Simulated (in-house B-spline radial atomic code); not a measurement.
**Pb⁵⁺: excited configurations**

Aim: the energies of several excited configurations of Pb⁵⁺ above a reference configuration, each from its own self-consistent run.

Method: scalar-relativistic (spin-free one-electron X2C) r2SCAN0, spin-polarised, spherical density, exact exchange averaged over the configuration, Fermi nucleus, basis-set limit. Code: in-house B-spline radial atomic code version 1.

**1. Starting point**

| Item | Value |
| --- | --- |
| element | lead (Z = 82) |
| charge | +5 |
| electrons | 77 |
| configuration | [Xe] 4f14 5d9 |
| Hamiltonian | scalar-relativistic (X2C) |
| nucleus | Fermi, rms radius 5.501 fm |

The outer shells:

[Xe] 4f14 5d9
```
[Xe] core
4f [↑↓][↑↓][↑↓][↑↓][↑↓][↑↓][↑↓]
5d [↑↓][↑↓][↑↓][↑↓][↑ ]
```

Where spins are not typed, each open shell is filled with up spins first.

**2. Reference run**

Input settings:

```ini
Z = 82
electrons = 77.0
configuration = [Xe] 4f14 5d9
hamiltonian = x2c
method = r2scan0
spin_polarised = True
nucleus = fermi
rms_radius = 5.5012
mass_number = 208
atomic_mass = 207.976652005
speed_of_light = 137.035999084
exact_exchange = averaged over the configuration
```

On the command line:

```bash
python run_scf.py task.json out
```

The settings of every run stand in task.json; they run in order.

Main fields of the result record, rounded:

```text
{
  "status": "converged",
  "scf [iteration, energy, orbital gradient]": [
    [1, -20879.886141, 0.205],
    [2, -20879.9055154, 0.0045],
    [3, -20879.9057337, 0.00139],
    [4, -20879.9057402, 0.000647],
    [5, -20879.9057415, 7.36e-05],
    [6, -20879.9057415, 1.59e-05],
    [7, -20879.9057415, 1.62e-06],
    [8, -20879.9057415, 3.17e-07]
  ],
  "energy [hartree]": {"total": -20879.9057415, "kinetic": 24306.5066798, "nuclear": -52701.0232437, "coulomb": 7907.59598809, "exact_exchange": -96.7772119684, "xc": -296.207953783},
  "orbitals [hartree, bohr; first row names the columns]": [
    ["name", "occ", "eps", "<r>", "<r^2>", "<1/r>", "r_max"],
    ["1s up", 1.0, -3236.7662, 0.015187, 0.00032728, 113.49, 0.0088353],
    ["1s down", 1.0, -3236.7663, 0.015187, 0.00032728, 113.49, 0.0088353],
    ["2s up", 1.0, -582.90261, 0.066693, 0.0053351, 26.782, 0.056947],
    ["2s down", 1.0, -582.89583, 0.066693, 0.005335, 26.782, 0.056947],
    ["2p up", 3.0, -502.83823, 0.060764, 0.0045345, 21.288, 0.046902],
    ["2p down", 3.0, -502.83234, 0.060763, 0.0045344, 21.288, 0.046901],
    ["3s up", 1.0, -142.62899, 0.17378, 0.034702, 9.5936, 0.1612],
    ["3s down", 1.0, -142.62753, 0.17378, 0.034701, 9.5936, 0.1612],
    ["3p up", 3.0, -119.38352, 0.17539, 0.035804, 8.1474, 0.1608],
    ["3p down", 3.0, -119.38153, 0.17539, 0.035803, 8.1474, 0.1608],
    ["3d up", 5.0, -94.433596, 0.15992, 0.029946, 7.4962, 0.13139],
    ["3d down", 5.0, -94.428711, 0.15993, 0.029947, 7.496, 0.13139],
    ["4s up", 1.0, -34.55836, 0.38412, 0.16664, 3.996, 0.36283],
    ["4s down", 1.0, -34.552222, 0.38415, 0.16666, 3.9953, 0.36285],
    ["4p up", 3.0, -26.837706, 0.40832, 0.18959, 3.466, 0.3816],
    ["4p down", 3.0, -26.832114, 0.40835, 0.1896, 3.4655, 0.38163],
    ["4d up", 5.0, -17.522188, 0.43064, 0.21408, 3.0785, 0.38875],
    ["4d down", 5.0, -17.514753, 0.43073, 0.21417, 3.0777, 0.38883],
    ["5s up", 1.0, -7.7676849, 0.85703, 0.82227, 1.6283, 0.79222],
    ["5s down", 1.0, -7.7287152, 0.85569, 0.81978, 1.6321, 0.79118],
    ["5p up", 3.0, -5.5850251, 0.96888, 1.0557, 1.3798, 0.8798],
    ["5p down", 3.0, -5.5350754, 0.96766, 1.0533, 1.3825, 0.87859],
    ["4f up", 7.0, -7.3753904, 0.45335, 0.24585, 2.6753, 0.35096],
    ["4f down", 7.0, -7.3682267, 0.45299, 0.24533, 2.6765, 0.35096],
    ["5d up", 5.0, -2.9867592, 1.219, 1.6943, 1.0664, 1.0542],
    ["5d down", 4.0, -2.9468838, 1.2211, 1.702, 1.0658, 1.0539]
  ],
  "sum_r [bohr^k]": {"-1": 669.4771, "1": 35.89865, "2": 30.92087}
}
```

Run time: 0.91 s. Hardware: 1 thread, shared host.

Meta-GGA runs start from a PBE run whose iterations are not counted.

**3. Run with [Kr] 4d9 4f14 5s2 5p6 5d9 6f1**

The settings differ from step 2 so:

```diff
@@ -2,3 +2,3 @@
 electrons = 77.0
-configuration = [Xe] 4f14 5d9
+configuration = [Kr] 4d9 4f14 5s2 5p6 5d9 6f1
 hamiltonian = x2c
```

Results of the run:

```text
{
  "status": "converged",
  "iterations": 15,
  "energy [hartree]": {"total": -20862.8761619, "kinetic": 24290.0660363, "nuclear": -52594.3508696, "coulomb": 7831.98908459, "exact_exchange": -95.8637948681, "xc": -294.716618275},
  "orbitals [hartree, bohr; first row names the columns]": [
    ["name", "occ", "eps", "<r>"],
    ["1s up", 1.0, -3238.0872, 0.015187],
    ["1s down", 1.0, -3238.0866, 0.015187],
    ["2s up", 1.0, -584.23894, 0.06669],
    ["2s down", 1.0, -584.17802, 0.066687],
    ["2p up", 3.0, -504.17787, 0.060761],
    ["2p down", 3.0, -504.1245, 0.060757],
    ["3s up", 1.0, -143.82263, 0.17374],
    ["3s down", 1.0, -143.80666, 0.17373],
    ["3p up", 3.0, -120.57889, 0.17535],
    ["3p down", 3.0, -120.55788, 0.17533],
    ["3d up", 5.0, -95.65459, 0.15985],
    ["3d down", 5.0, -95.605693, 0.15991],
    ["4s up", 1.0, -35.64198, 0.38313],
    ["4s down", 1.0, -35.516624, 0.3832],
    ["4p up", 3.0, -27.894875, 0.4068],
    ["4p down", 3.0, -27.761061, 0.40698],
    ["4d up", 5.0, -18.556486, 0.42785],
    ["4d down", 4.0, -17.782389, 0.41996],
    ["4f up", 7.0, -8.380232, 0.44579],
    ["4f down", 7.0, -8.2859811, 0.44613],
    ["5s up", 1.0, -8.4050792, 0.84409],
    ["5s down", 1.0, -8.3414864, 0.844],
    ["5p up", 3.0, -6.1586605, 0.94853],
    ["5p down", 3.0, -6.089599, 0.94864],
    ["5d up", 5.0, -3.4552892, 1.1685],
    ["5d down", 4.0, -4.0765323, 1.1797],
    ["6f up", 1.0, -0.78116729, 4.3752]
  ],
  "sum_r [bohr^k]": {"-1": 668.1793, "1": 39.11253, "2": 50.8157},
  "energy_minus_base [hartree]": 17.0295797
}
```

Run time: 1.3 s. Hardware: 1 thread, shared host.

energy_minus_base is the energy less that of the reference run.

**4. [Kr] 4d9 4f14 5s2 5p6 5d9 6p1**

The settings differ from step 3 so:

```diff
@@ -2,3 +2,3 @@
 electrons = 77.0
-configuration = [Kr] 4d9 4f14 5s2 5p6 5d9 6f1
+configuration = [Kr] 4d9 4f14 5s2 5p6 5d9 6p1
 hamiltonian = x2c
```

Results of the run:

```text
{
  "status": "converged",
  "iterations": 15,
  "energy [hartree]": {"total": -20864.029499, "kinetic": 24291.3831893, "nuclear": -52611.0611253, "coulomb": 7846.34900034, "exact_exchange": -95.8699050473, "xc": -294.830658328},
  "orbitals [hartree, bohr; first row names the columns]": [
    ["name", "occ", "eps", "<r>"],
    ["1s up", 1.0, -3237.8863, 0.015187],
    ["1s down", 1.0, -3237.8837, 0.015187],
    ["2s up", 1.0, -584.04456, 0.06669],
    ["2s down", 1.0, -583.98338, 0.066688],
    ["2p up", 3.0, -503.9835, 0.060761],
    ["2p down", 3.0, -503.92896, 0.060757],
    ["3s up", 1.0, -143.63313, 0.17374],
    ["3s down", 1.0, -143.61705, 0.17373],
    ["3p up", 3.0, -120.3896, 0.17535],
    ["3p down", 3.0, -120.36813, 0.17533],
    ["3d up", 5.0, -95.464797, 0.15985],
    ["3d down", 5.0, -95.415801, 0.15991],
    ["4s up", 1.0, -35.454618, 0.38313],
    ["4s down", 1.0, -35.32763, 0.3832],
    ["4p up", 3.0, -27.707818, 0.40681],
    ["4p down", 3.0, -27.572097, 0.40698],
    ["4d up", 5.0, -18.369129, 0.4279],
    ["4d down", 4.0, -17.598439, 0.4201],
    ["4f up", 7.0, -8.1931055, 0.44589],
    ["4f down", 7.0, -8.0978335, 0.44619],
    ["5s up", 1.0, -8.2249838, 0.84388],
    ["5s down", 1.0, -8.1574728, 0.84433],
    ["5p up", 3.0, -5.9779002, 0.949],
    ["5p down", 3.0, -5.907334, 0.94924],
    ["5d up", 5.0, -3.2800696, 1.1776],
    ["5d down", 4.0, -3.8931309, 1.1827],
    ["6p up", 1.0, -1.8763812, 2.2201]
  ],
  "sum_r [bohr^k]": {"-1": 668.383, "1": 37.02079, "2": 34.62576},
  "energy_minus_base [hartree]": 15.8762425
}
```

Wall time 1.3 s (1 thread, shared host).

**5. Configuration [Kr] 4d10 4f14 5s2 5p5 5d10**

The settings differ from step 4 so:

```diff
@@ -2,3 +2,3 @@
 electrons = 77.0
-configuration = [Kr] 4d9 4f14 5s2 5p6 5d9 6p1
+configuration = [Kr] 4d10 4f14 5s2 5p5 5d10
 hamiltonian = x2c
```

Results of the run:

```text
{
  "status": "converged",
  "iterations": 8,
  "energy [hartree]": {"total": -20877.3236324, "kinetic": 24303.1071894, "nuclear": -52687.3793427, "coulomb": 7899.611699, "exact_exchange": -96.6370247014, "xc": -296.026153279},
  "orbitals [hartree, bohr; first row names the columns]": [
    ["name", "occ", "eps", "<r>"],
    ["1s up", 1.0, -3236.9282, 0.015187],
    ["1s down", 1.0, -3236.9179, 0.015187],
    ["2s up", 1.0, -583.0257, 0.066692],
    ["2s down", 1.0, -583.02178, 0.066692],
    ["2p up", 3.0, -502.96517, 0.060763],
    ["2p down", 3.0, -502.95664, 0.060763],
    ["3s up", 1.0, -142.74613, 0.17378],
    ["3s down", 1.0, -142.74089, 0.17378],
    ["3p up", 3.0, -119.50124, 0.17539],
    ["3p down", 3.0, -119.4937, 0.1754],
    ["3d up", 5.0, -94.549399, 0.15992],
    ["3d down", 5.0, -94.543325, 0.15992],
    ["4s up", 1.0, -34.674205, 0.3841],
    ["4s down", 1.0, -34.659699, 0.38414],
    ["4p up", 3.0, -26.953249, 0.40829],
    ["4p down", 3.0, -26.938071, 0.40839],
    ["4d up", 5.0, -17.636675, 0.43057],
    ["4d down", 5.0, -17.623751, 0.43037],
    ["4f up", 7.0, -7.4878863, 0.45293],
    ["4f down", 7.0, -7.473937, 0.45229],
    ["5s up", 1.0, -7.8561264, 0.85433],
    ["5s down", 1.0, -7.7562003, 0.8546],
    ["5p up", 3.0, -5.6589247, 0.96411],
    ["5p down", 2.0, -5.5926178, 0.96637],
    ["5d up", 5.0, -3.0340813, 1.2075],
    ["5d down", 5.0, -2.9824971, 1.2175]
  ],
  "sum_r [bohr^k]": {"-1": 669.3113, "1": 36.04585, "2": 31.29427},
  "energy_minus_base [hartree]": 2.58210917
}
```

It took 0.73 s on 1 thread, shared host.

**6. [Xe] 4f14 5d8 6d1**

The settings differ from step 5 so:

```diff
@@ -2,3 +2,3 @@
 electrons = 77.0
-configuration = [Kr] 4d10 4f14 5s2 5p5 5d10
+configuration = [Xe] 4f14 5d8 6d1
 hamiltonian = x2c
```

Results of the run:

```text
{
  "status": "converged",
  "iterations": 8,
  "energy [hartree]": {"total": -20878.1079873, "kinetic": 24304.8636432, "nuclear": -52671.9703521, "coulomb": 7881.35376926, "exact_exchange": -96.5638385377, "xc": -295.791209119},
  "orbitals [hartree, bohr; first row names the columns]": [
    ["name", "occ", "eps", "<r>"],
    ["1s up", 1.0, -3237.123, 0.015187],
    ["1s down", 1.0, -3237.1232, 0.015187],
    ["2s up", 1.0, -583.2663, 0.066693],
    ["2s down", 1.0, -583.25092, 0.066692],
    ["2p up", 3.0, -503.20158, 0.060764],
    ["2p down", 3.0, -503.1882, 0.060763],
    ["3s up", 1.0, -142.98414, 0.17378],
    ["3s down", 1.0, -142.98076, 0.17377],
    ["3p up", 3.0, -119.73896, 0.17539],
    ["3p down", 3.0, -119.73438, 0.17539],
    ["3d up", 5.0, -94.791503, 0.15992],
    ["3d down", 5.0, -94.780407, 0.15992],
    ["4s up", 1.0, -34.911228, 0.38408],
    ["4s down", 1.0, -34.897251, 0.38415],
    ["4p up", 3.0, -27.189712, 0.40828],
    ["4p down", 3.0, -27.176902, 0.40833],
    ["4d up", 5.0, -17.874468, 0.43057],
    ["4d down", 5.0, -17.857426, 0.43066],
    ["5s up", 1.0, -8.1126544, 0.85447],
    ["5s down", 1.0, -8.0269795, 0.85197],
    ["5p up", 3.0, -5.9171702, 0.96234],
    ["5p down", 3.0, -5.8095981, 0.96034],
    ["4f up", 7.0, -7.7264297, 0.45315],
    ["4f down", 7.0, -7.7099865, 0.45235],
    ["5d up", 5.0, -3.2792978, 1.1942],
    ["5d down", 3.0, -3.191651, 1.1964],
    ["6d up", 1.0, -1.2780935, 2.9419]
  ],
  "sum_r [bohr^k]": {"-1": 669.1231, "1": 37.36701, "2": 38.11594},
  "energy_minus_base [hartree]": 1.79775426
}
```

Run time: 0.81 s. Hardware: 1 thread, shared host.

**7. [Kr] 4d9 4f14 5s2 5p6 5d10**

The settings differ from step 6 so:

```diff
@@ -2,3 +2,3 @@
 electrons = 77.0
-configuration = [Xe] 4f14 5d8 6d1
+configuration = [Kr] 4d9 4f14 5s2 5p6 5d10
 hamiltonian = x2c
```

Results of the run:

```text
{
  "status": "converged",
  "iterations": 8,
  "energy [hartree]": {"total": -20865.3030502, "kinetic": 24292.3511989, "nuclear": -52632.5209, "coulomb": 7866.21376495, "exact_exchange": -96.140155924, "xc": -295.206958074},
  "orbitals [hartree, bohr; first row names the columns]": [
    ["name", "occ", "eps", "<r>"],
    ["1s up", 1.0, -3237.6191, 0.015187],
    ["1s down", 1.0, -3237.6182, 0.015187],
    ["2s up", 1.0, -583.76576, 0.06669],
    ["2s down", 1.0, -583.71233, 0.066688],
    ["2p up", 3.0, -503.7047, 0.060761],
    ["2p down", 3.0, -503.65782, 0.060758],
    ["3s up", 1.0, -143.36114, 0.17375],
    ["3s down", 1.0, -143.34762, 0.17373],
    ["3p up", 3.0, -120.11713, 0.17535],
    ["3p down", 3.0, -120.09918, 0.17533],
    ["3d up", 5.0, -95.190273, 0.15985],
    ["3d down", 5.0, -95.147513, 0.15991],
    ["4s up", 1.0, -35.184888, 0.38317],
    ["4s down", 1.0, -35.066778, 0.3832],
    ["4p up", 3.0, -27.43875, 0.40685],
    ["4p down", 3.0, -27.311436, 0.407],
    ["4d up", 5.0, -18.100422, 0.42794],
    ["4d down", 4.0, -18.007815, 0.42887],
    ["4f up", 7.0, -7.9253364, 0.44605],
    ["4f down", 7.0, -7.8395685, 0.44673],
    ["5s up", 1.0, -7.9620323, 0.84641],
    ["5s down", 1.0, -7.941985, 0.84779],
    ["5p up", 3.0, -5.7277938, 0.95433],
    ["5p down", 3.0, -5.7147659, 0.95585],
    ["5d up", 5.0, -3.0622166, 1.1933],
    ["5d down", 5.0, -3.0545158, 1.1952]
  ],
  "sum_r [bohr^k]": {"-1": 668.6444, "1": 36.20653, "2": 31.34816},
  "energy_minus_base [hartree]": 14.6026913
}
```

It took 0.73 s on 1 thread, shared host.

**8. Run with [Xe] 4f14 5d8 6s1**

The settings differ from step 7 so:

```diff
@@ -2,3 +2,3 @@
 electrons = 77.0
-configuration = [Kr] 4d9 4f14 5s2 5p6 5d10
+configuration = [Xe] 4f14 5d8 6s1
 hamiltonian = x2c
```

Results of the run:

```text
{
  "status": "converged",
  "iterations": 8,
  "energy [hartree]": {"total": -20879.261439, "kinetic": 24306.6762141, "nuclear": -52686.0000469, "coulomb": 7892.65540682, "exact_exchange": -96.6404807137, "xc": -295.952532286},
  "orbitals [hartree, bohr; first row names the columns]": [
    ["name", "occ", "eps", "<r>"],
    ["1s up", 1.0, -3236.9673, 0.015187],
    ["1s down", 1.0, -3236.9642, 0.015187],
    ["2s up", 1.0, -583.11796, 0.066693],
    ["2s down", 1.0, -583.10229, 0.066692],
    ["2p up", 3.0, -503.05233, 0.060764],
    ["2p down", 3.0, -503.0394, 0.060763],
    ["3s up", 1.0, -142.83759, 0.17378],
    ["3s down", 1.0, -142.83211, 0.17377],
    ["3p up", 3.0, -119.59123, 0.17539],
    ["3p down", 3.0, -119.58576, 0.17539],
    ["3d up", 5.0, -94.64336, 0.15992],
    ["3d down", 5.0, -94.63238, 0.15992],
    ["4s up", 1.0, -34.766013, 0.38407],
    ["4s down", 1.0, -34.748494, 0.38415],
    ["4p up", 3.0, -27.043034, 0.40832],
    ["4p down", 3.0, -27.028168, 0.40834],
    ["4d up", 5.0, -17.727519, 0.43063],
    ["4d down", 5.0, -17.7089, 0.43067],
    ["5s up", 1.0, -7.9724406, 0.85434],
    ["5s down", 1.0, -7.8820847, 0.85213],
    ["5p up", 3.0, -5.7747976, 0.9656],
    ["5p down", 3.0, -5.6655765, 0.96086],
    ["4f up", 7.0, -7.5797343, 0.45321],
    ["4f down", 7.0, -7.5617121, 0.4524],
    ["5d up", 5.0, -3.1525976, 1.2079],
    ["5d down", 3.0, -3.0521738, 1.2016],
    ["6s up", 1.0, -2.3834846, 1.8997]
  ],
  "sum_r [bohr^k]": {"-1": 669.2982, "1": 36.42167, "2": 32.81417},
  "energy_minus_base [hartree]": 0.644302502
}
```

It took 0.77 s on 1 thread, shared host.

**9. All configurations in order**

| net move | configuration | 2|M_S|+1 | energy above the reference (eV) | largest <r> (bohr) |
| --- | --- | --- | --- | --- |
| 5d → 6s | [Xe] 4f14 5d8 6s1 | 4 | 17.532 | 1.90 |
| 5d → 6d | [Xe] 4f14 5d8 6d1 | 4 | 48.919 | 2.94 |
| 5p → 5d | [Kr] 4d10 4f14 5s2 5p5 5d10 | 2 | 70.263 | 1.22 |
| 4d → 5d | [Kr] 4d9 4f14 5s2 5p6 5d10 | 2 | 397.36 | 1.20 |
| 4d → 6p | [Kr] 4d9 4f14 5s2 5p6 5d9 6p1 | 4 | 432.01 | 2.22 |
| 4d → 6f | [Kr] 4d9 4f14 5s2 5p6 5d9 6f1 | 4 | 463.40 | 4.38 |

What this shows: The lowest of them is 5d → 6s at 17.532 eV and the highest 4d → 6f at 463.40 eV. 3 of them lie more than 60 % above minus the reference's highest level (80.189 eV), in the range where a state can decay by emitting an electron. Two partly filled shells share a symmetry and can mix in the average, which may lower the energy, for: 4d → 6p; 4d → 6f. The reference has 2|M_S|+1 = 2; 4 of the configurations differ from it in spin. These are spherical averages at the typed spins, not spectroscopic levels.
